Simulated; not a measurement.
# CoHgSb3: a trial structure relaxed, part 3 of 4

Aim: relax CoHgSb3 from this start, cubic perovskite type (Pm-3m, No. 221), and see where it ends.

DFT PBE, scalar-relativistic, plane waves, PAW.

## (4) The relaxation

input.yaml reads:

```yaml
crystal:
  lattice:
    - [5.5349118346, 0.0, 0.0]
    - [0.0, 5.5349118346, 0.0]
    - [0.0, 0.0, 5.5349118346]
  atoms:
    - { symbol: Co, position: [0.0, 0.0, 0.0], spin: 2.55 }
    - { symbol: Hg, position: [0.5, 0.5, 0.5] }
    - { symbol: Sb, position: [0.0, 0.5, 0.5] }
    - { symbol: Sb, position: [0.5, 0.0, 0.5] }
    - { symbol: Sb, position: [0.5, 0.5, 0.0] }
basis:
  ecutwfc: 420
kpoints:
  mp_grid: { grid: [8, 8, 8] }
hamiltonian:
  xc: pbe
scf:
  occupations: { method: gaussian, width: 0.1 }
output:
  forces: true
  stress: true
  eigenvalues: true
  populations: true
magnetization:
  spin_polarized: true
relax:
  adjacent_minimum: "off"
  f_tol: 0.01
  max_steps: 80
  cell: { stress_tol: 0.05 }
```

Command:

```bash
dft run input.yaml --threads 1 --pin off --max-ram 2560MiB --backend cpu --events-out ev --progress --plain --runs-dir out
```

The program printed:

```text
Warning: RAYON_NUM_THREADS=1 ignored (pool sized by the plan → 1); use --threads N
Engine: dft, aarch64-unknown-linux-gnu
Pseudopotentials: kind: paw
Pseudopotential: Co, paw, valence charge 17, recommended cutoff 420 eV (normal), Co.paw
Pseudopotential: Hg, paw, valence charge 20, recommended cutoff 420 eV (normal), Hg.paw
Pseudopotential: Sb, paw, valence charge 15, recommended cutoff 420 eV (normal), Sb.paw
Functional definition: PBE
  parameter kappa = 0.804
  parameter beta = 0.06672455060314922
  exchange = pbe_x(kappa = kappa, mu = beta*pi^2/3)
  correlation = pbe_c(beta = beta)
Crystal: 5 atoms, lattice volume = 169.563 Å³
Basis set: ecut = 420 eV, 3287 PW (Γ), exchange–correlation on 80×80×80 points (8 copies of the dense FFT grid, shifted against one another)
Bands: 51, of which v1, the nominal top of the filled ones, is band 41 counted from 1 (40 counted from 0)
Symmetry: 48 space group operations
Space group: Pm-3m (ITA 221), of the structure as read, at distance tolerance 5.5e-5 Å
Magnetic group: BNS 221.92 (UNI 1594), of the structure as read, at distance tolerance 5.5e-5 Å
k-points: 35 of 512
Non-local potential: Co, projectors of the file, l = 0: 3, l = 1: 2, l = 2: 3, l = 3: 1
Non-local potential: Hg, projectors of the file, l = 0: 3, l = 1: 2, l = 2: 2, l = 3: 1
Non-local potential: Sb, projectors of the file, l = 0: 2, l = 1: 2, l = 2: 2, l = 3: 2
PAW form: soft (Blöchl's): semilocal exchange-correlation on the pseudo side does not see the compensation charge
PAW one-centre angular grid: Co, 590 points (default); XC on 64 Gauss nodes
PAW one-centre angular grid: Hg, 590 points (default); XC on 64 Gauss nodes
PAW one-centre angular grid: Sb, 590 points (default); XC on 64 Gauss nodes
Initial density: superposition of atomic densities (chi_scale 0.1, normalization cell)
Starting moments: Σ|m| = 2.55 μB on 1 of 5 sites
Initial wavefunctions: pseudopotential atomic-orbital guess
Functional: x = pbe(κ = 0.804, μ = 0.2195149727645171), c = pbe(β = 0.06672455060314922)
SCF iter   1: F=—  HF=-38385.295252 eV  |F-HF|=—  |Δ(HF+E_count)|=         —  Δρ=2.78e-2 (↑1.98e-2 ↓2.78e-2)  dr2=4.47e0  dr2_m=3.83e-2  M=2.150 μB ∫|m|=2.416 μB  β_m=0.30  ethr=3.10e-3  ⟨swp⟩=8.8  Hψ=14924  notcnv=0  defer=3
Mixer restart at iter 1: flushing history
preconditioner: auto → Kerker (q_TF=auto, 2.417 Å⁻¹)  [metal: Δε(μ)=0.002 eV  Ē_g=7.106 eV  σ=0.100 eV  W_gap=0.01  n_scr=32 (ndim 8)  ℏωp=17.1 eV  f_vac=0.022  D(μ)=15.55/eV (n_scr^D=178)]
spin=Collinear: Kerker preconditioning applied to the charge; magnetization (m = ρ↑ − ρ↓) channel mixes plain (no charge-response kernel on spin).
SCF iter   2: F=—  HF=-38385.731727 eV  |F-HF|=—  |Δ(HF+E_count)|=   4.36e-1  Δρ=1.05e-2 (↑7.92e-3 ↓1.05e-2)  dr2=1.14e0  dr2_m=1.06e-2  M=2.179 μB ∫|m|=2.515 μB  β_m=0.38  ethr=3.10e-3  ⟨swp⟩=2.6  Hψ=5260  notcnv=0  defer=190
SCF iter   3: F=—  HF=-38385.802726 eV  |F-HF|=—  |Δ(HF+E_count)|=   7.10e-2  Δρ=9.68e-3 (↑4.18e-3 ↓9.68e-3)  dr2=4.87e-1  dr2_m=3.02e-2  M=2.048 μB ∫|m|=2.486 μB  β_m=0.46  ethr=1.39e-3  ⟨swp⟩=2.1  Hψ=5310  notcnv=0  defer=200
SCF iter   4: F=—  HF=-38385.917561 eV  |F-HF|=—  |Δ(HF+E_count)|=   1.15e-1  Δρ=8.85e-3 (↑3.97e-3 ↓8.85e-3)  dr2=8.17e-2  dr2_m=4.06e-2  M=1.909 μB ∫|m|=2.494 μB  β_m=0.73  ethr=5.94e-4  ⟨swp⟩=2.6  Hψ=5008  notcnv=0  defer=200
SCF iter   5: F=—  HF=-38386.000802 eV  |F-HF|=—  |Δ(HF+E_count)|=         —  Δρ=5.73e-3 (↑8.95e-4 ↓5.73e-3)  dr2=1.47e-2  dr2_m=1.18e-2  M=1.927 μB ∫|m|=2.531 μB  β_m=0.73  ethr=9.96e-5  ⟨swp⟩=2.1  Hψ=5204  notcnv=0  defer=199
Mixer restart at iter 5: flushing history
SCF iter   6: F=—  HF=-38386.023931 eV  |F-HF|=—  |Δ(HF+E_count)|=   2.31e-2  Δρ=4.14e-3 (↑4.17e-4 ↓4.14e-3)  dr2=1.86e-2  dr2_m=6.62e-3  M=1.979 μB ∫|m|=2.572 μB  β_m=0.86  ethr=1.80e-5  ⟨swp⟩=2.1  Hψ=6294  notcnv=0  defer=204
SCF iter   7: F=—  HF=-38386.033703 eV  |F-HF|=—  |Δ(HF+E_count)|=   9.77e-3  Δρ=1.70e-3 (↑1.70e-3 ↓1.40e-3)  dr2=4.72e-3  dr2_m=8.06e-4  M=1.989 μB ∫|m|=2.579 μB  β_m=0.93  ethr=1.80e-5  ⟨swp⟩=2.0  Hψ=6533  notcnv=0  defer=204
SCF iter   8: F=—  HF=-38386.034632 eV  |F-HF|=—  |Δ(HF+E_count)|=   9.29e-4  Δρ=2.38e-3 (↑1.15e-3 ↓2.38e-3)  dr2=1.72e-2  dr2_m=6.44e-4  M=2.029 μB ∫|m|=2.619 μB  β_m=0.76  ethr=5.76e-6  ⟨swp⟩=2.0  Hψ=7086  notcnv=0  defer=202  recentre
SCF iter   9: F=—  HF=-38386.032549 eV  |F-HF|=—  |Δ(HF+E_count)|=   2.08e-3  Δρ=9.52e-4 (↑2.89e-4 ↓9.52e-4)  dr2=1.67e-3  dr2_m=1.92e-4  M=2.001 μB ∫|m|=2.594 μB  β_m=0.88  ethr=5.76e-6  ⟨swp⟩=2.0  Hψ=6506  notcnv=0  defer=204
SCF iter  10: F=—  HF=-38386.032740 eV  |F-HF|=—  |Δ(HF+E_count)|=   1.91e-4  Δρ=1.41e-4 (↑6.78e-5 ↓1.41e-4)  dr2=5.16e-5  dr2_m=4.09e-6  M=2.002 μB ∫|m|=2.596 μB  β_m=0.87  ethr=2.04e-6  ⟨swp⟩=2.0  Hψ=4014  notcnv=0  defer=204
SCF iter  11: F=—  HF=-38386.032743 eV  |F-HF|=—  |Δ(HF+E_count)|=   3.09e-6  Δρ=1.80e-4 (↑4.51e-5 ↓1.80e-4)  dr2=8.30e-5  dr2_m=7.88e-6  M=2.004 μB ∫|m|=2.599 μB  β_m=0.87  ethr=6.29e-8  ⟨swp⟩=2.1  Hψ=6416  notcnv=0  defer=204
SCF iter  12: F=—  HF=-38386.032749 eV  |F-HF|=—  |Δ(HF+E_count)|=   5.61e-6  Δρ=7.55e-5 (↑1.27e-5 ↓7.55e-5)  dr2=1.04e-5  dr2_m=2.59e-6  M=2.002 μB ∫|m|=2.599 μB  β_m=0.94  ethr=6.29e-8  ⟨swp⟩=2.0  Hψ=4207  notcnv=0  defer=204
SCF iter  13: F=—  HF=-38386.032750 eV  |F-HF|=—  |Δ(HF+E_count)|=   1.66e-6  Δρ=3.63e-5 (↑6.39e-6 ↓3.63e-5)  dr2=3.02e-6  dr2_m=3.84e-7  M=2.002 μB ∫|m|=2.599 μB  β_m=0.97  ethr=1.26e-8  ⟨swp⟩=1.6  Hψ=3788  notcnv=0  defer=204
SCF iter  14: F=—  HF=-38386.032751 eV  |F-HF|=—  |Δ(HF+E_count)|=   1.89e-7  Δρ=5.85e-6 (↑3.20e-6 ↓5.85e-6)  dr2=1.44e-7  dr2_m=3.58e-9  M=2.002 μB ∫|m|=2.599 μB  β_m=0.96  ethr=3.68e-9  ⟨swp⟩=2.0  Hψ=3945  notcnv=0  defer=204
SCF iter  15: F=—  HF=-38386.032751 eV  |F-HF|=—  |Δ(HF+E_count)|=   1.16e-9  Δρ=1.09e-6 (↑4.99e-7 ↓1.09e-6)  dr2=4.58e-9  dr2_m=2.56e-10  M=2.002 μB ∫|m|=2.599 μB  β_m=0.85  ethr=1.76e-10  ⟨swp⟩=2.0  Hψ=4019  notcnv=0  defer=204
SCF iter  16: F=-38386.032751 eV  HF=-38386.032751 eV  |F-HF|=2.18e-11  |Δ(HF+E_count)|=  3.93e-10  Δρ=3.62e-7 (↑3.62e-7 ↓1.78e-7)  dr2=2.10e-10  dr2_m=5.23e-11  M=2.002 μB ∫|m|=2.599 μB  ethr=5.58e-12  ⟨swp⟩=9.6  Hψ=14359  notcnv=0
SCF 1 converged in 16 iterations: F = -38386.032751 eV  dr2 = 2.10e-10
relax step   1: F+E_penalty+E_count = -38386.03275052 eV  Δ(F+E_penalty+E_count) = +0.000e0 eV  max|allowed force component| = 6.490e-29 eV/Å  Δτ_max = 0.0000 Å  P = -0.298 GPa  Ω = 169.563 Å³  (16 SCF iters, dr2 threshold 1.00e-7 eV, accepted)
Crystal: 5 atoms, lattice volume = 168.294 Å³
Initial density: handed on by an earlier stage of this run
Starting moments: Σ|m| = 2.55 μB on 1 of 5 sites; this step starts from the density that it was given
Initial wavefunctions: those handed on with the density
iter 1 solved again at ethr=7.12e-7 eV; its pass at ethr=3.10e-3 eV (dr2=5.83e-4 eV) is discarded
SCF iter   1: F=—  HF=-38386.034457 eV  |F-HF|=—  |Δ(HF+E_count)|=         —  Δρ=2.86e-4 (↑1.53e-4 ↓2.86e-4)  dr2=6.82e-4  dr2_m=2.69e-5  M=2.000 μB ∫|m|=2.593 μB  β_m=0.65  ethr=7.12e-7  ⟨swp⟩=2.4  Hψ=15740  notcnv=0
preconditioner: auto → Kerker (q_TF=auto, 2.031 Å⁻¹)  [metal: Δε(μ)=0.031 eV  Ē_g=7.589 eV  σ=0.100 eV  W_gap=0.17  n_scr=26 (ndim 8)  ℏωp=17.2 eV  f_vac=0.008  D(μ)=7.38/eV (n_scr^D=80)]
spin=Collinear: Kerker preconditioning applied to the charge; magnetization (m = ρ↑ − ρ↓) channel mixes plain (no charge-response kernel on spin).
SCF iter   2: F=—  HF=-38386.034377 eV  |F-HF|=—  |Δ(HF+E_count)|=   7.94e-5  Δρ=1.73e-4 (↑1.73e-4 ↓1.08e-4)  dr2=1.02e-4  dr2_m=1.30e-5  M=1.998 μB ∫|m|=2.593 μB  β_m=0.55  ethr=7.12e-7  ⟨swp⟩=2.0  Hψ=4630  notcnv=0
SCF iter   3: F=—  HF=-38386.034349 eV  |F-HF|=—  |Δ(HF+E_count)|=   2.81e-5  Δρ=4.88e-5 (↑2.74e-5 ↓4.88e-5)  dr2=2.52e-5  dr2_m=3.71e-7  M=1.997 μB ∫|m|=2.593 μB  β_m=0.56  ethr=1.25e-7  ⟨swp⟩=2.0  Hψ=6363  notcnv=0
SCF iter   4: F=—  HF=-38386.034343 eV  |F-HF|=—  |Δ(HF+E_count)|=   6.20e-6  Δρ=3.99e-5 (↑3.39e-5 ↓3.99e-5)  dr2=4.75e-6  dr2_m=3.79e-8  M=1.997 μB ∫|m|=2.593 μB  β_m=0.58  ethr=3.07e-8  ⟨swp⟩=2.0  Hψ=5376  notcnv=0
SCF iter   5: F=—  HF=-38386.034344 eV  |F-HF|=—  |Δ(HF+E_count)|=   1.49e-6  Δρ=2.52e-5 (↑5.26e-6 ↓2.52e-5)  dr2=1.00e-6  dr2_m=2.41e-7  M=1.997 μB ∫|m|=2.593 μB  β_m=0.79  ethr=5.79e-9  ⟨swp⟩=2.0  Hψ=6350  notcnv=0
SCF iter   6: F=—  HF=-38386.034346 eV  |F-HF|=—  |Δ(HF+E_count)|=   1.77e-6  Δρ=1.10e-5 (↑1.10e-5 ↓7.77e-6)  dr2=9.63e-8  dr2_m=1.15e-7  M=1.997 μB ∫|m|=2.594 μB  β_m=0.90  ethr=1.22e-9  ⟨swp⟩=2.1  Hψ=6457  notcnv=0
SCF iter   7: F=—  HF=-38386.034346 eV  |F-HF|=—  |Δ(HF+E_count)|=   2.59e-7  Δρ=3.29e-6 (↑1.46e-6 ↓3.29e-6)  dr2=2.03e-8  dr2_m=4.57e-9  M=1.998 μB ∫|m|=2.594 μB  β_m=0.89  ethr=1.17e-10  ⟨swp⟩=2.4  Hψ=6530  notcnv=0
SCF iter   8: F=—  HF=-38386.034346 eV  |F-HF|=—  |Δ(HF+E_count)|=   4.05e-8  Δρ=1.34e-6 (↑5.65e-7 ↓1.34e-6)  dr2=5.30e-9  dr2_m=3.34e-10  M=1.998 μB ∫|m|=2.594 μB  β_m=0.95  ethr=2.48e-11  ⟨swp⟩=2.1  Hψ=6447  notcnv=0
SCF iter   9: F=-38386.034346 eV  HF=-38386.034346 eV  |F-HF|=1.83e-7  |Δ(HF+E_count)|=   1.00e-8  Δρ=1.02e-5 (↑6.05e-7 ↓1.02e-5)  dr2=2.09e-7  dr2_m=3.80e-8  M=1.998 μB ∫|m|=2.594 μB  ethr=6.46e-12  ⟨swp⟩=1.9  Hψ=10356  notcnv=0
SCF 2 converged in 9 iterations: F = -38386.034346 eV  dr2 = 2.09e-7
relax step   2: F+E_penalty+E_count = -38386.03434628 eV  Δ(F+E_penalty+E_count) = -1.596e-3 eV  max|allowed force component| = 4.702e-29 eV/Å  Δτ_max = 0.0000 Å  P = -0.023 GPa  Ω = 168.294 Å³  energy of the carried Pulay correction = +3.152e-4 eV  (9 SCF iters, dr2 threshold 2.22e-7 eV, accepted)
Initial wavefunctions: pseudopotential atomic-orbital guess (no wavefunctions were taken with the density)
iter 1 solved again at ethr=1.03e-6 eV; its pass at ethr=3.10e-3 eV (dr2=8.42e-4 eV) is discarded
SCF iter   1: F=—  HF=-38386.034034 eV  |F-HF|=—  |Δ(HF+E_count)|=         —  Δρ=9.84e-6 (↑7.93e-6 ↓9.84e-6)  dr2=7.25e-8  dr2_m=3.51e-9  M=1.998 μB ∫|m|=2.594 μB  β_m=0.65  ethr=1.03e-6  ⟨swp⟩=3.1  Hψ=23963  notcnv=0
eigensolver tolerance schedule: the retry pair's looser diagonalisation over-reported the residual by 11616.04 of it (diagonalisation noise at an unbounded share of the residual, at the tolerance the schedule requests for it); recorded, not acted on — ethr = c·dr2/N_el stays at c = 1.0e-1
preconditioner: auto → Kerker (q_TF=auto, 2.031 Å⁻¹)  [metal: Δε(μ)=0.032 eV  Ē_g=7.597 eV  σ=0.100 eV  W_gap=0.18  n_scr=26 (ndim 8)  ℏωp=17.2 eV  f_vac=0.007  D(μ)=7.36/eV (n_scr^D=80)]
spin=Collinear: Kerker preconditioning applied to the charge; magnetization (m = ρ↑ − ρ↓) channel mixes plain (no charge-response kernel on spin).
SCF iter   2: F=—  HF=-38386.034031 eV  |F-HF|=—  |Δ(HF+E_count)|=   2.91e-6  Δρ=3.10e-6 (↑2.77e-6 ↓3.10e-6)  dr2=1.49e-8  dr2_m=9.51e-10  M=1.998 μB ∫|m|=2.594 μB  β_m=0.57  ethr=8.84e-11  ⟨swp⟩=3.5  Hψ=8833  notcnv=0
SCF iter   3: F=—  HF=-38386.034031 eV  |F-HF|=—  |Δ(HF+E_count)|=   3.98e-9  Δρ=1.82e-6 (↑1.82e-6 ↓1.79e-6)  dr2=3.52e-9  dr2_m=1.74e-10  M=1.998 μB ∫|m|=2.594 μB  β_m=0.59  ethr=1.82e-11  ⟨swp⟩=2.0  Hψ=6429  notcnv=0
SCF iter   4: F=—  HF=-38386.034031 eV  |F-HF|=—  |Δ(HF+E_count)|=  2.76e-10  Δρ=3.05e-7 (↑1.85e-7 ↓3.05e-7)  dr2=2.90e-10  dr2_m=3.75e-11  M=1.998 μB ∫|m|=2.594 μB  β_m=0.72  ethr=4.29e-12  ⟨swp⟩=2.0  Hψ=6358  notcnv=0
SCF iter   5: F=—  HF=-38386.034031 eV  |F-HF|=—  |Δ(HF+E_count)|=  9.46e-11  Δρ=1.30e-7 (↑1.30e-7 ↓1.11e-7)  dr2=6.62e-11  dr2_m=1.20e-11  M=1.998 μB ∫|m|=2.594 μB  β_m=0.74  ethr=1.00e-12  ⟨swp⟩=2.0  Hψ=4589  notcnv=0
SCF iter   6: F=—  HF=-38386.034031 eV  |F-HF|=—  |Δ(HF+E_count)|=  7.28e-12  Δρ=5.99e-8 (↑5.99e-8 ↓5.21e-8)  dr2=9.46e-12  dr2_m=3.64e-12  M=1.998 μB ∫|m|=2.594 μB  β_m=0.87  ethr=1.00e-12  ⟨swp⟩=1.0  Hψ=3570  notcnv=0
SCF iter   7: F=-38386.034031 eV  HF=-38386.034031 eV  |F-HF|=2.18e-11  |Δ(HF+E_count)|=  7.28e-12  Δρ=1.54e-7 (↑1.06e-8 ↓1.54e-7)  dr2=4.43e-11  dr2_m=1.00e-11  M=1.998 μB ∫|m|=2.594 μB  ethr=1.00e-12  ⟨swp⟩=4.8  Hψ=12264  notcnv=0
SCF 3 converged in 7 iterations: F = -38386.034031 eV  dr2 = 4.43e-11
relax step   3: F+E_penalty+E_count = -38386.03403078 eV  Δ(F+E_penalty+E_count) = +3.155e-4 eV  max|allowed force component| = 5.806e-29 eV/Å  Δτ_max = 0.0000 Å  P = -0.022 GPa  Ω = 168.294 Å³  stress off target by 2.20e-2 GPa  SCF on the basis re-selected at this cell (its energy is not comparable with the rows above)  (7 SCF iters)
basis re-selected at this cell: Δ(F+E_penalty+E_count) = +3.155e-4 eV, ΔP = +0.001 GPa vs the last step (what re-selecting the basis moved, of the pressure what is left beyond the Pulay correction that the steps carried, after the strain that the cell walked since its last selection, with what the two solves' SCF thresholds leave and, on support functions, any second-order correction that the steps lacked; it is no measure of the basis error at this ecutwfc). This SCF's stress stands 2.20e-2 GPa from its target on what of the cell is left free (relax.cell.stress_tol is 5.00e-2 GPa) and its largest allowed force component is 5.81e-29 eV/Å (relax.f_tol is 1.00e-2 eV/Å): within both
SCF converged after 7 iterations
Magnetization: 1.9977 μB (41.9989 up, 40.0011 down)
Absolute magnetization: 2.5955 μB (∫|ρ↑−ρ↓|, with the PAW one-centre terms)
Spin contamination: 0.4209 ħ² per cell (⟨S²⟩ above its minimum at these occupations)
Per-site moments (μB) at R_I (Å): [(2.291637811726047, 1.6103919208601511), (-0.003954082513969647, 1.138719047608243), (-0.035646266334864105, 1.138719047608243), (-0.0356462663348642, 1.138719047608243), (-0.03564626633486356, 1.138719047608243)]
Free energy (F): -38386.034031 eV
Harris-Foulkes:  -38386.034031 eV  (|F-HF|=2.18e-11)
Internal energy: -38385.997214 eV  (E = F + TS)
E sigma→0 (E₀):  -38386.015622 eV
Entropy (-TS):   -0.036817 eV (-7.363 meV/atom)
Fermi energy:    7.638656 eV
--- Per-component energies (eV) ---
  E_band       = -1584.801033
  E_kinetic    = 1663.747393
  E_local      = -13347.944754  (includes V_loc(G=0)·N_el)
  E_nonlocal   = 1626.393311
  E_hartree    = 5819.762176
  E_xc         = -785.322471
  E_vxc        = -743.270876  (∫ρ·V_xc dr)
  E_paw        = -25191.715374  (= ΣΔE_a)
  E_vpaw       = -2423.251863  (= ΣTr[D̂ρ^β])
  E_aug_tail   = 0.001012  (compensation charges beyond the density's cutoff)
  E_ewald      = -8170.918508
  E_smearing   = -0.036817  (= −TS)
  E_closure    = -0.000000  (closes the sum)
  Σ components = -38386.034031   (vs F -38386.034031, Δ=0.00e0)
--- Forces (eV/Å), atoms counted from 1 ---
  atom   1  Co     0.00000000     0.00000000     0.00000000
  atom   2  Hg    -0.00000000    -0.00000000    -0.00000000
  atom   3  Sb     0.00000000     0.00000000    -0.00000000
  atom   4  Sb     0.00000000     0.00000000     0.00000000
  atom   5  Sb     0.00000000     0.00000000     0.00000000
  max |Σ_I F_I| component: 6.73e-29 eV/Å
--- Stress (GPa, compression-positive) ---
       -0.022022       0.000000       0.000000
        0.000000      -0.022022      -0.000000
        0.000000      -0.000000      -0.022022
  P = ⅓ Tr σ = -0.0220 GPa (-0.220 kbar)
--- Band table (eV; the first three rows and the last of 70) ---
  k-point 0 ↑: bands = ["-108.3675", "-88.4321", "-56.8158", "-56.8158", "-56.8158", "-51.7571", "-51.7571", "-51.7571", "-21.6373", "-21.6256", "-21.6256", "-21.5931", "-21.5931", "-21.5931", "-21.5708", "-21.5708", "-21.5708", "-21.5332", "-21.5332", "-21.5287", "-21.5287", "-21.5287", "-21.5232", "-3.4858", "-2.1900", "-2.1900", "-0.3000", "-0.3000", "-0.3000", "1.5850", "1.5850", "3.9124", "3.9124", "3.9124", "5.0286", "5.0286", "5.0286", "5.3835", "5.7639", "5.7639", "7.7351", "7.7351", "7.7351", "7.9792", "8.1013", "8.1013", "8.1013", "12.5465", "12.5465", "13.1913", "13.1913"]
  k-point 1 ↑: bands = ["-108.3675", "-88.4320", "-56.8158", "-56.8158", "-56.8158", "-51.7571", "-51.7571", "-51.7571", "-21.6366", "-21.6256", "-21.6253", "-21.5931", "-21.5922", "-21.5922", "-21.5716", "-21.5716", "-21.5708", "-21.5332", "-21.5329", "-21.5287", "-21.5287", "-21.5287", "-21.5235", "-3.4297", "-2.1878", "-2.1608", "-0.3096", "-0.3096", "-0.2999", "1.1703", "1.5904", "3.9604", "3.9604", "3.9935", "5.0287", "5.0338", "5.0338", "5.7415", "5.7599", "5.8644", "7.1046", "7.6554", "7.6745", "7.6745", "8.0528", "8.0528", "9.0820", "12.4514", "12.8408", "13.0026", "13.0026"]
  k-point 2 ↑: bands = ["-108.3675", "-88.4321", "-56.8158", "-56.8158", "-56.8158", "-51.7571", "-51.7571", "-51.7571", "-21.6351", "-21.6256", "-21.6243", "-21.5931", "-21.5897", "-21.5897", "-21.5739", "-21.5739", "-21.5708", "-21.5332", "-21.5319", "-21.5288", "-21.5288", "-21.5288", "-21.5244", "-3.2851", "-2.1824", "-2.0573", "-0.3324", "-0.3324", "-0.2997", "0.3461", "1.6035", "4.0800", "4.0800", "4.1566", "5.0289", "5.0562", "5.0562", "5.6841", "5.7725", "6.2054", "7.0584", "7.4057", "7.4057", "7.4902", "8.0725", "8.0725", "10.1464", "11.8687", "12.6548", "12.6548", "13.4063"]
  k-point 34 ↓: bands = ["-108.3669", "-85.9406", "-56.8154", "-56.8154", "-56.8154", "-49.3130", "-49.3130", "-49.3130", "-21.6304", "-21.6304", "-21.6304", "-21.5903", "-21.5903", "-21.5903", "-21.5879", "-21.5879", "-21.5879", "-21.5443", "-21.5392", "-21.5392", "-21.5392", "-21.5390", "-21.5390", "-1.4947", "-1.4947", "-1.4947", "-0.9971", "-0.9971", "-0.4450", "-0.4450", "-0.4450", "-0.0884", "5.1192", "5.1192", "5.1192", "6.9560", "7.0214", "7.0214", "7.7633", "7.7633", "7.7633", "9.3970", "9.3970", "9.3970", "10.1767", "10.1767", "11.9913", "11.9913", "11.9913", "13.7052", "14.0799"]
--- Relaxed structure (2 steps of the walk, 2 accepted, 1 SCFs on fresh bases) ---
  F+E_penalty+E_count = -38386.03403078 eV   max|allowed force component| = 5.806e-29 eV/Å   (the final SCF, on the basis selected at the relaxed cell)
  cell:  # Å, volume = 168.2937 Å³
    - [5.521062049009662, 8.024708101613482e-35, 4.81482486096809e-35]
    - [1.1234591342258874e-34, 5.521062049009662, 0.0]
    - [8.024708101613482e-35, 0.0, 5.521062049009662]
  atoms:
    - { symbol: Co, position: [-1.3773431130152313e-36, -1.2232981595858964e-36, 1.2686054988298183e-37] }
    - { symbol: Hg, position: [0.5, 0.5, 0.5] }
    - { symbol: Sb, position: [-2.1022605409179866e-36, 0.5, 0.5] }
    - { symbol: Sb, position: [0.5, 3.171513747074558e-37, 0.5] }
    - { symbol: Sb, position: [0.5, 0.5, 4.8931926383435835e-37] }
--- Löwdin populations: 5 sites ---
  site symbol       q [e]    m [muB]
     0     Co     16.5331     2.3021
     1     Hg     18.9466    -0.0033
     2     Sb     15.3701    -0.0951
     3     Sb     15.3701    -0.0951
     4     Sb     15.3701    -0.0951
  spilling = 0.004999 (of n_electrons = 82.000000)
```

Run time: 2.5 min. Hardware: 1 thread of Arm Neoverse V2, shared host; peak memory 0.74 GiB.

Step by step:

```
step  E - E(step 1) (eV/cell)  largest force component (eV/Å)  pressure (GPa)  volume (Å³)
   1                   0.0000                          0.0000           -0.30       169.56
   2                  -0.0016                          0.0000           -0.02       168.29
   3                  -0.0013                          0.0000           -0.02       168.29
```

Step 1 is the start. Step 3 repeats the geometry before it on a plane-wave basis chosen anew for that cell, so its energy need not be comparable with the rows above.

|  | before | after | change |
| --- | --- | --- | --- |
| a (Å) | 5.535 | 5.521 | -0.3 % |
| b (Å) | 5.535 | 5.521 | -0.3 % |
| c (Å) | 5.535 | 5.521 | -0.3 % |
| volume (Å³/atom) | 33.91 | 33.66 | -0.7 % |
| shortest distance (Å) | 2.767 | 2.761 | -0.3 % |
| space group (0.01 Å) | Pm-3m | Pm-3m | same |

The run keeps the 48 symmetry operations of the start, so it could not have lowered the symmetry.

Per atom:

| atom | moment in the atom's sphere (μB) | Löwdin electrons |
| --- | --- | --- |
| Co1 | 2.29 | 16.53 |
| Hg2 | 0.00 | 18.95 |
| Sb3 | -0.04 | 15.37 |
| Sb4 | -0.04 | 15.37 |
| Sb5 | -0.04 | 15.37 |

The Löwdin counts miss 0.41 of the 82 electrons, which the atomic orbitals do not span, so they are no charges.

(Part 3 of 4 ends here.)
